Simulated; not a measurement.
# AlH9O3Si3: molecular dynamics, part 2 of 2

Aim: follow the molecule's vibrations and see whether its bonds hold. The start is relaxed first. Runs: 150 steps of 0.5 fs at constant energy, with velocities drawn for 300 K; 150 steps of 0.5 fs under a Nosé-Hoover thermostat at 1500 K.

RKS PBE/STO-3G. Earlier steps stand in the parts before.

## (6) The trajectory

One step in 6; energies are changes from step 0:

| time (fs) | T (K) | potential energy change (meV/atom) | total energy change (meV/atom) |
| --- | --- | --- | --- |
| 0.0 | 300 | 0.0 | 0.00 |
| 3.0 | 213 | 9.9 | 0.07 |
| 6.0 | 134 | 18.8 | 0.05 |
| 9.0 | 74 | 25.7 | 0.09 |
| 12.0 | 155 | 16.4 | 0.04 |
| 15.0 | 208 | 10.5 | 0.05 |
| 18.0 | 216 | 9.5 | 0.04 |
| 21.0 | 167 | 15.1 | 0.06 |
| 24.0 | 140 | 18.1 | 0.07 |
| 27.0 | 190 | 12.5 | 0.04 |
| 30.0 | 196 | 11.8 | 0.05 |
| 33.0 | 171 | 14.6 | 0.03 |
| 36.0 | 82 | 24.7 | 0.09 |
| 39.0 | 109 | 21.7 | 0.04 |
| 42.0 | 152 | 16.8 | 0.08 |
| 45.0 | 256 | 4.9 | 0.01 |
| 48.0 | 216 | 9.5 | 0.06 |
| 51.0 | 158 | 16.1 | 0.03 |
| 54.0 | 65 | 26.7 | 0.08 |
| 57.0 | 96 | 23.2 | 0.05 |
| 60.0 | 166 | 15.1 | 0.04 |
| 63.0 | 197 | 11.7 | 0.05 |
| 66.0 | 187 | 12.8 | 0.03 |
| 69.0 | 113 | 21.2 | 0.09 |
| 72.0 | 144 | 17.7 | 0.04 |
| 75.0 | 152 | 16.8 | 0.07 |

time (fs), T (K) and a bar:
```
      0.0        300 ##############################
      3.5        196 #################
      6.5        122 ########
     10.0         83 ####
     13.0        189 #################
     16.5        209 ###################
     19.5        205 ###################
     23.0        131 #########
     26.0        181 ################
     29.5        193 #################
     32.5        185 ################
     36.0         82 ####
     39.0        109 #######
     42.5        169 ##############
     45.5        262 #########################
     49.0        191 #################
     52.0        134 ##########
     55.5         52 
     58.5        146 ###########
     62.0        181 ################
     65.0        209 ###################
     68.5        116 ########
     71.5        141 ###########
     75.0        152 ############
```

## (7) Snapshots as a file

Extended XYZ, with forces in eV/Å:

```xyz
16
time_fs=12.5 T=174 dE=0.2290
Al   -0.490   -0.910    0.201   -0.126    0.021   -0.604
O     0.296   -0.736    1.701    0.787   -0.256   -1.268
Si   -0.652   -0.451    3.033   -0.891    0.297    1.346
H    -1.588   -1.539    3.336    0.184   -0.080    0.078
H     0.271   -0.230    4.138   -0.042   -0.156    0.141
H    -1.489    0.739    2.958   -0.047    0.222   -0.144
O     0.382   -1.248   -1.240   -0.064    0.413   -0.022
Si    2.083   -1.385   -1.060   -0.178   -0.452    0.533
H     2.272   -2.330    0.048    0.416   -0.278   -0.355
H     2.659   -1.805   -2.342   -0.139   -0.123    0.248
H     2.842   -0.225   -0.620   -0.133    0.443   -0.110
O    -2.192   -0.701    0.090   -0.119   -0.073   -0.994
Si   -2.888   -0.936   -1.509    0.287   -0.217    1.113
H    -2.672   -2.283   -2.027    0.070   -0.113    0.033
H    -4.319   -0.799   -1.277   -0.049    0.139   -0.156
H    -2.458   -0.033   -2.576    0.044    0.212    0.161
16
time_fs=25.0 T=162 dE=0.2505
Al   -0.501   -0.905    0.197   -0.918    0.109   -0.553
O     0.341   -0.730    1.655   -0.393    0.229    1.405
Si   -0.655   -0.459    3.087    1.204   -0.779   -1.039
H    -1.377   -1.681    3.443   -0.333    0.167   -0.118
H     0.261   -0.262    4.203    0.033    0.284   -0.041
H    -1.515    0.693    2.893   -0.324    0.152    0.197
O     0.360   -1.229   -1.236    0.338   -0.182    0.066
Si    2.063   -1.389   -1.039   -0.243   -1.464   -0.705
H     2.514   -2.401   -0.053   -0.195    0.737    0.267
H     2.570   -2.049   -2.251   -0.155    0.497   -0.065
H     2.645   -0.074   -0.927    0.488    0.326    0.314
O    -2.199   -0.663    0.022    0.458   -0.024    0.599
Si   -2.872   -0.956   -1.511   -0.062    0.439   -0.033
H    -2.630   -2.318   -1.958    0.001   -0.161   -0.261
H    -4.308   -0.726   -1.425   -0.081   -0.165    0.154
H    -2.417    0.024   -2.497    0.181   -0.164   -0.186
16
time_fs=37.5 T=87 dE=0.3857
Al   -0.542   -0.893    0.176    1.605    0.134    1.547
O     0.351   -0.709    1.693   -0.953   -0.086   -0.900
Si   -0.622   -0.484    3.103   -0.247   -0.037   -0.258
H    -1.436   -1.653    3.450    0.376   -0.198    0.104
H     0.251   -0.070    4.192    0.127   -0.281    0.034
H    -1.638    0.546    3.030   -0.116    0.454   -0.285
O     0.360   -1.222   -1.225   -0.256   -0.338    0.159
Si    2.040   -1.412   -1.042    0.617    0.297   -0.133
H     2.636   -1.986    0.200   -0.531   -0.481   -0.672
H     2.451   -1.972   -2.341    0.185   -0.326    0.580
H     2.647   -0.111   -0.988    0.228    0.731   -0.156
O    -2.184   -0.627   -0.006   -0.861    0.056    0.578
Si   -2.856   -0.967   -1.519    0.097    0.115   -0.645
H    -2.623   -2.301   -2.035    0.042   -0.454    0.135
H    -4.297   -0.793   -1.428   -0.054    0.172   -0.003
H    -2.257   -0.107   -2.537   -0.258    0.242   -0.085
16
time_fs=50.0 T=173 dE=0.2304
Al   -0.524   -0.874    0.217   -0.789    0.053   -0.946
O     0.290   -0.694    1.677    0.531    0.017    0.198
Si   -0.603   -0.501    3.103    0.380   -0.552    0.384
H    -1.175   -1.783    3.542   -0.218    0.221   -0.112
H     0.343   -0.138    4.152   -0.039    0.189   -0.029
H    -1.613    0.523    2.959   -0.424    0.235    0.173
O     0.345   -1.244   -1.204   -0.077    0.036   -0.196
Si    2.041   -1.391   -1.059   -0.095   -2.190    0.615
H     2.368   -2.156    0.196    0.089    0.824   -0.543
H     2.589   -2.299   -2.102   -0.393    0.631    0.117
H     2.676   -0.112   -1.152    0.511    0.654    0.092
O    -2.219   -0.589    0.015    0.451   -0.196   -0.279
Si   -2.837   -0.981   -1.559   -0.109    0.658    0.940
H    -2.635   -2.377   -1.883    0.088   -0.322   -0.288
H    -4.266   -0.730   -1.433   -0.116   -0.121   -0.085
H    -2.381   -0.102   -2.636    0.210   -0.139   -0.040
16
time_fs=62.5 T=188 dE=0.2028
Al   -0.535   -0.852    0.216   -0.807    0.019   -0.998
O     0.268   -0.677    1.674    0.583    0.040    0.152
Si   -0.584   -0.522    3.118    0.092   -0.250    0.623
H    -1.140   -1.808    3.565    0.078    0.147   -0.023
H     0.394   -0.051    4.096   -0.113   -0.068    0.071
H    -1.673    0.431    3.077   -0.314    0.275   -0.038
O     0.325   -1.265   -1.199    0.492    0.177   -0.195
Si    2.041   -1.394   -1.064   -0.269   -1.907    0.991
H     2.402   -1.958    0.299   -0.093    0.335   -1.089
H     2.522   -2.329   -2.119   -0.289    0.431    0.467
H     2.794   -0.189   -1.202    0.211    0.908   -0.167
O    -2.230   -0.567    0.015    0.248   -0.156   -0.458
Si   -2.822   -0.985   -1.567    0.038    0.269    0.453
H    -2.608   -2.378   -1.889    0.097   -0.433   -0.046
H    -4.263   -0.781   -1.533   -0.049    0.085    0.054
H    -2.304   -0.224   -2.708    0.093    0.127    0.203
16
time_fs=75.0 T=152 dE=0.2685
Al   -0.578   -0.830    0.168    1.536   -0.036    1.301
O     0.291   -0.657    1.680   -0.656   -0.030   -0.816
Si   -0.575   -0.535    3.158    0.075   -0.364   -0.092
H    -1.103   -1.838    3.603    0.256    0.143   -0.046
H     0.355   -0.006    4.154    0.013   -0.164   -0.043
H    -1.727    0.341    3.171   -0.290    0.348   -0.180
O     0.337   -1.272   -1.205   -0.272   -0.061    0.385
Si    2.030   -1.412   -1.051    0.355   -0.771    0.017
H     2.640   -1.814    0.278   -0.589   -0.047   -0.988
H     2.396   -2.300   -2.190    0.096    0.173    0.775
H     2.615   -0.138   -1.342    0.372    0.719   -0.137
O    -2.227   -0.557   -0.020   -0.683    0.128    0.489
Si   -2.805   -0.994   -1.556    0.111    0.327   -0.440
H    -2.564   -2.385   -1.868   -0.021   -0.446   -0.087
H    -4.242   -0.759   -1.590   -0.015    0.086   -0.025
H    -2.112   -0.207   -2.582   -0.287   -0.005   -0.111
```

On run 1: The temperature starts at 300 K and averages 154 K in the second half, where it ranges from 49 to 262 K; a mean near half the start is what vibrations about a minimum give, since they share energy equally between motion and strain. The total energy strays from its start by at most 0.10 meV/atom, 0.6 % of the mean kinetic energy, which is good for a step of 0.5 fs. The bonds all hold.

## (8) Run 2

150 steps of 0.5 fs under a Nosé-Hoover thermostat at 1500 K, starting from the last frame of an earlier run, with new velocities. H is given a mass of 3.016 u.

File input.yaml:

```yaml
crystal:
  periodic: [false, false, false]
  atoms:
    - { symbol: Al, position_ang: [-0.577876, -0.830245, 0.168202] }
    - { symbol: O, position_ang: [0.290601, -0.656775, 1.679917] }
    - { symbol: Si, position_ang: [-0.574645, -0.535118, 3.157609] }
    - { symbol: H, position_ang: [-1.103091, -1.838169, 3.603523] }
    - { symbol: H, position_ang: [0.35482, -0.005796, 4.153474] }
    - { symbol: H, position_ang: [-1.726856, 0.340612, 3.170523] }
    - { symbol: O, position_ang: [0.337103, -1.271847, -1.205349] }
    - { symbol: Si, position_ang: [2.029507, -1.412388, -1.05063] }
    - { symbol: H, position_ang: [2.639596, -1.813917, 0.278063] }
    - { symbol: H, position_ang: [2.395556, -2.300128, -2.19012] }
    - { symbol: H, position_ang: [2.615457, -0.138145, -1.341734] }
    - { symbol: O, position_ang: [-2.227229, -0.556724, -0.020375] }
    - { symbol: Si, position_ang: [-2.805478, -0.993997, -1.556146] }
    - { symbol: H, position_ang: [-2.563837, -2.385326, -1.868002] }
    - { symbol: H, position_ang: [-4.242548, -0.759507, -1.589652] }
    - { symbol: H, position_ang: [-2.112516, -0.207073, -2.582092] }
basis:
  gaussian: { orbitals: STO-3G }
hamiltonian:
  xc: pbe
md:
  timestep: 0.5
  n_steps: 150
  ensemble: nvt_nose_hoover
  temperature: 1500.0
  initial_velocities: maxwell_boltzmann
  seed: 460943
  masses: [{ species: H, mass: 3.016 }]
```

Command:

```console
$ dft run input.yaml --threads 1 --pin off --max-ram 2048MiB --backend cpu --events-out ev --progress --plain --runs-dir out
```

Output (excerpt; [...] marks lines left out):

```text
Warning: RAYON_NUM_THREADS=1 ignored (pool sized by the plan → 1); use --threads N
[...]
Functional definition: PBE
[...]
817 factors; integrals over basis functions are off by at most 1.8e-5 eV
[...]
mean field -36059.04649227 eV, -1325.1455168912 hartree, gradient 4.0e-5 eV, S^2 0.000000; 0 other end points of the search recorded, 0 dependent functions left out
[...]
reference -36059.04652337 eV, -1325.1455180341 hartree; 44, 44 occupied and 16, 16 virtual orbitals, 817 factors
md step     0: t =     0.00 fs  T =  1500.0 K  F+E_penalty+E_count = -36059.04649227 eV  E_kin = 2.714460 eV  conserved = -36056.33203229 eV  (25 SCF iters)
[...]
md step    18: t =     9.00 fs  T =   898.6 K  F+E_penalty+E_count = -36057.95427161 eV  E_kin = 1.626074 eV  conserved = -36056.33041649 eV  (25 SCF iters)
[...]
md step    36: t =    18.00 fs  T =   843.7 K  F+E_penalty+E_count = -36057.84281552 eV  E_kin = 1.526710 eV  conserved = -36056.32999914 eV  (27 SCF iters)
[...]
md step    54: t =    27.00 fs  T =   854.8 K  F+E_penalty+E_count = -36057.84018400 eV  E_kin = 1.546863 eV  conserved = -36056.32944694 eV  (29 SCF iters)
[...]
md step    72: t =    36.00 fs  T =   918.1 K  F+E_penalty+E_count = -36057.91681311 eV  E_kin = 1.661420 eV  conserved = -36056.32999940 eV  (28 SCF iters)
md step    73: t =    36.50 fs  T =   883.2 K  F+E_penalty+E_count = -36057.85139637 eV  E_kin = 1.598320 eV  conserved = -36056.32982034 eV  (28 SCF iters)
```

## (9) The output, continued: dynamics from the last frame of an earlier run

The log, continued (excerpt; [...] marks lines left out):

```text
md step    74: t =    37.00 fs  T =   852.5 K  F+E_penalty+E_count = -36057.79357037 eV  E_kin = 1.542731 eV  conserved = -36056.32967823 eV  (28 SCF iters)
[...]
md step    93: t =    46.50 fs  T =   843.4 K  F+E_penalty+E_count = -36057.73176993 eV  E_kin = 1.526227 eV  conserved = -36056.33047235 eV  (29 SCF iters)
[...]
md step   112: t =    56.00 fs  T =   839.0 K  F+E_penalty+E_count = -36057.66524340 eV  E_kin = 1.518212 eV  conserved = -36056.33041757 eV  (29 SCF iters)
[...]
md step   131: t =    65.50 fs  T =  1131.7 K  F+E_penalty+E_count = -36058.11868495 eV  E_kin = 2.047910 eV  conserved = -36056.33110414 eV  (28 SCF iters)
[...]
md step   149: t =    74.50 fs  T =  1057.1 K  F+E_penalty+E_count = -36057.88541476 eV  E_kin = 1.912918 eV  conserved = -36056.33035879 eV  (28 SCF iters)
[...]
Atom 6 at     0.676590    -0.443353    -1.093009 Å, force     1.115451     1.057529    -2.762432 eV/Å
Atom 7 at     1.958342    -1.511094    -1.158718 Å, force     2.328729     0.485794    -0.634461 eV/Å
Atom 8 at     1.841624    -2.798325    -0.592385 Å, force    -0.389140    -1.019267     1.155535 eV/Å
Atom 9 at     2.278713    -1.892461    -2.483741 Å, force    -0.081696     0.070634    -1.339690 eV/Å
Atom 10 at     3.186263    -0.850516    -0.711430 Å, force    -0.143056    -0.103562     0.337871 eV/Å
Atom 11 at    -2.100794    -1.024484     0.166834 Å, force     2.884689     0.295433     0.047775 eV/Å
Atom 12 at    -2.860708    -1.043611    -1.366933 Å, force    -0.012819     0.450437     0.052017 eV/Å
Atom 13 at    -2.850586    -2.464097    -1.864276 Å, force     0.001580     0.970154    -0.272585 eV/Å
Atom 14 at    -4.238275    -0.594575    -1.123793 Å, force     0.074185    -0.369363    -0.114150 eV/Å
Atom 15 at    -2.296383     0.051290    -2.222652 Å, force    -0.157218    -0.979978    -0.135967 eV/Å
Dipole moment:     0.040103    -0.002480    -0.309173 e Å
```

Wall time 12 min (1 thread of Arm Neoverse V2, shared host); peak memory 0.12 GiB.

## (10) The trajectory

One step in 8; energies are changes from step 0:

| time (fs) | T (K) | potential energy change (meV/atom) | conserved energy change (meV/atom) |
| --- | --- | --- | --- |
| 0.0 | 1500 | 0.0 | 0.00 |
| 4.0 | 1126 | 42.5 | 0.12 |
| 8.0 | 871 | 71.4 | 0.14 |
| 12.0 | 949 | 62.7 | 0.07 |
| 16.0 | 846 | 74.7 | 0.13 |
| 20.0 | 880 | 71.4 | 0.10 |
| 24.0 | 865 | 73.7 | 0.11 |
| 28.0 | 903 | 70.1 | 0.15 |
| 32.0 | 1130 | 45.4 | 0.03 |
| 36.0 | 918 | 70.6 | 0.13 |
| 40.0 | 798 | 85.2 | 0.14 |
| 44.0 | 899 | 75.0 | 0.07 |
| 48.0 | 786 | 89.2 | 0.14 |
| 52.0 | 843 | 84.1 | 0.09 |
| 56.0 | 839 | 86.3 | 0.10 |
| 60.0 | 775 | 95.3 | 0.17 |
| 64.0 | 1051 | 66.1 | 0.08 |
| 68.0 | 1115 | 61.6 | 0.08 |
| 72.0 | 975 | 80.2 | 0.17 |
| 75.0 | 1078 | 70.6 | 0.09 |

time (fs), T (K) and a bar:
```
      0.0       1500 ##############################
      3.5       1197 ##################
      6.5        882 #####
     10.0        930 #######
     13.0        931 #######
     16.5        840 ###
     19.5        870 #####
     23.0        885 #####
     26.0        837 ###
     29.5       1013 ##########
     32.5       1127 ###############
     36.0        918 ######
     39.0        791 #
     42.5        873 #####
     45.5        879 #####
     49.0        767 
     52.0        843 ###
     55.5        857 ####
     58.5        759 
     62.0        893 #####
     65.0       1112 ##############
     68.5       1093 ##############
     71.5        975 #########
     75.0       1078 #############
```

## (11) Positions and forces

Extended XYZ, with forces in eV/Å:

```xyz
16
time_fs=12.5 T=942 dE=1.0165
Al   -0.564   -0.898    0.257    0.762    0.164    0.496
O     0.410   -0.798    1.700   -0.756    1.165   -0.963
Si   -0.616   -0.433    3.035   -0.083   -1.824    2.739
H    -0.854   -1.847    3.416   -0.475    0.444    0.275
H     0.165    0.038    4.237   -0.312    0.142   -1.208
H    -1.978    0.187    3.164    0.839    0.097   -0.812
O     0.308   -1.034   -1.168    2.022   -0.899   -0.566
Si    2.052   -1.426   -1.044   -2.036    0.626   -2.369
H     2.439   -2.140    0.134    0.387   -0.038    0.804
H     2.357   -2.367   -2.198   -0.187    0.893    0.906
H     2.666   -0.091   -1.306    0.271   -0.820    0.419
O    -2.204   -0.615   -0.054    0.650    0.682    2.947
Si   -2.787   -1.000   -1.513   -1.330   -1.240   -2.895
H    -2.702   -2.460   -1.841    0.234    0.767    0.014
H    -4.175   -0.672   -1.626   -0.960   -0.113    0.669
H    -2.384   -0.127   -2.590    0.973   -0.048   -0.456
16
time_fs=25.0 T=844 dE=1.2193
Al   -0.504   -0.958    0.347    0.365    0.097   -4.414
O     0.471   -0.837    1.675   -0.013    1.422    2.670
Si   -0.657   -0.424    3.002    0.735   -1.660   -1.319
H    -0.847   -1.777    3.404   -0.681   -0.757    0.934
H     0.015    0.237    4.040    0.753    0.930    0.924
H    -1.983    0.151    2.813    0.062    0.300   -0.336
O     0.414   -0.868   -1.162   -1.966   -0.123    0.936
Si    1.986   -1.419   -1.083    1.103   -0.165    2.151
H     2.306   -2.334    0.072   -0.127    0.868   -0.350
H     2.321   -2.284   -2.124    0.226   -0.770   -1.771
H     2.895   -0.266   -1.121    0.097   -0.209    0.084
O    -2.156   -0.616    0.136   -1.844   -0.661   -2.699
Si   -2.841   -1.027   -1.595    0.075    2.875    2.986
H    -2.726   -2.424   -1.866    0.160   -0.792   -0.346
H    -4.307   -0.665   -1.392    1.302   -0.462   -0.337
H    -2.319   -0.135   -2.709   -0.248   -0.893    0.888
16
time_fs=37.5 T=827 dE=1.3009
Al   -0.432   -1.007    0.268   -2.597    1.000    2.915
O     0.510   -0.767    1.799   -0.421   -0.990   -2.842
Si   -0.663   -0.489    2.968   -1.028    1.329    2.249
H    -1.108   -1.765    3.725    0.457    1.409   -0.642
H    -0.047    0.611    3.871   -0.759   -1.553   -0.612
H    -1.837    0.182    2.319    0.240   -0.498    0.659
O     0.414   -0.719   -1.110    1.457    0.096   -2.076
Si    1.968   -1.428   -1.087    1.401   -1.199   -1.882
H     2.158   -2.316    0.039   -0.202   -0.597    0.179
H     2.263   -2.220   -2.422   -0.643    1.115    1.870
H     3.128   -0.558   -0.896   -0.346    0.522   -0.274
O    -2.231   -0.674    0.117    2.061   -0.819   -1.147
Si   -2.868   -0.985   -1.534    1.981   -2.241    2.135
H    -2.703   -2.422   -1.968   -0.215    0.773    0.539
H    -4.227   -0.778   -1.259   -1.533    0.521   -0.398
H    -2.248   -0.345   -2.641    0.147    1.131   -0.674
16
time_fs=50.0 T=773 dE=1.4613
Al   -0.460   -1.001    0.274    1.684    1.273   -1.033
O     0.503   -0.769    1.740   -0.784   -1.225   -0.169
Si   -0.708   -0.506    2.990    0.389    1.033   -2.711
H    -1.263   -1.403    3.921   -0.331   -1.378    0.674
H    -0.268    0.612    3.686    0.791    1.343    1.362
H    -1.689    0.048    2.083   -1.290    0.051    0.614
O     0.485   -0.572   -1.174   -0.019   -0.958    1.383
Si    2.006   -1.469   -1.115   -1.183    1.666    2.947
H     1.948   -2.462   -0.019    0.217   -0.200   -0.651
H     2.054   -1.965   -2.391    0.652   -1.373   -2.282
H     3.206   -0.677   -0.786   -0.293    0.017   -0.325
O    -2.141   -0.797    0.033    1.309    0.285    2.934
Si   -2.845   -0.994   -1.403   -1.913    0.306   -4.133
H    -2.741   -2.334   -1.913    0.034   -0.831    0.075
H    -4.340   -0.744   -1.345    1.278    0.096    0.196
H    -2.244   -0.244   -2.583   -0.541   -0.106    1.120
16
time_fs=62.5 T=933 dE=1.2577
Al   -0.399   -0.931    0.238    1.935    0.638   -2.621
O     0.440   -0.875    1.672   -0.237    0.056    3.583
Si   -0.753   -0.453    2.953   -0.858    0.645    0.824
H    -1.352   -1.319    4.092    1.236    0.139   -1.528
H    -0.317    0.741    3.787    0.002   -0.873   -1.062
H    -1.992   -0.105    2.183    0.573    0.137    0.616
O     0.577   -0.497   -1.151   -0.383   -0.405    0.988
Si    1.994   -1.471   -1.101   -0.764   -1.665   -2.296
H     1.805   -2.753   -0.314    0.505    0.976   -0.260
H     2.067   -1.970   -2.576    0.345    0.554    1.746
H     3.208   -0.729   -0.790    0.152   -0.069    0.239
O    -2.018   -0.911    0.115   -3.419   -0.077   -0.803
Si   -2.866   -1.025   -1.399    0.904   -0.385    1.407
H    -2.786   -2.443   -1.788   -0.038    0.341   -0.446
H    -4.240   -0.610   -1.353   -0.635   -0.167    0.610
H    -2.353   -0.031   -2.285    0.683    0.155   -0.998
16
time_fs=75.0 T=1078 dE=1.1292
Al   -0.280   -0.836    0.141   -5.041   -1.111    5.465
O     0.335   -0.989    1.833   -0.294    0.348   -2.873
Si   -0.830   -0.372    2.911    0.104   -0.323    0.506
H    -1.016   -1.398    3.866    0.025   -0.828    1.067
H    -0.270    0.755    3.628   -0.014    0.446    0.002
H    -2.196   -0.153    2.520   -0.401    0.611   -0.502
O     0.677   -0.443   -1.093    1.115    1.058   -2.762
Si    1.958   -1.511   -1.159    2.329    0.486   -0.634
H     1.842   -2.798   -0.592   -0.389   -1.019    1.155
H     2.279   -1.893   -2.484   -0.082    0.071   -1.340
H     3.186   -0.851   -0.711   -0.143   -0.104    0.338
O    -2.101   -1.024    0.167    2.885    0.295    0.048
Si   -2.861   -1.044   -1.367   -0.013    0.450    0.052
H    -2.851   -2.464   -1.864    0.002    0.970   -0.273
H    -4.238   -0.595   -1.124    0.074   -0.369   -0.114
H    -2.296    0.051   -2.223   -0.157   -0.980   -0.136
```

On run 2: Against a set 1500 K the second half averages 903 K with a spread of 117 K; 80 meV/atom has gone into potential energy, and a thermostat that acts over some 100 fs has not made it up in 75 fs. The conserved energy strays from its start by at most 0.18 meV/atom, 0.2 % of the mean kinetic energy, so a step of 0.5 fs is short enough over this time. The bonding pattern survives the run.

## (12) What came out

What follows sums up all 2 parts.

| quantity | value |
| --- | --- |
| relaxation of the start | 26 moves, 0.997 eV lower |
| run 1: length | 150 steps of 0.5 fs |
| run 1: temperature, first and last step | 300 and 152 K |
| run 1: temperature, second half | mean 154 K, from 49 to 262 K |
| run 1: potential energy, second half | +17 meV/atom from this run's first step |
| run 1: largest change of the total energy | 0.10 meV/atom |
| run 1: bonds formed or broken | 0 |
| run 2: length | 150 steps of 0.5 fs |
| run 2: temperature, first and last step | 1500 and 1078 K |
| run 2: temperature, second half | mean 903 K, from 757 to 1148 K |
| run 2: potential energy, second half | +80 meV/atom from this run's first step |
| run 2: largest change of the conserved energy | 0.18 meV/atom |
| run 2: bonds formed or broken | 0 |

**Reading.** Mean temperatures of the second halves: 154 K, 903 K. No bond formed or broke in any run. Averages from a run of 75 fs with 16 atoms are rough. The basis is very small, so the numbers are rough.
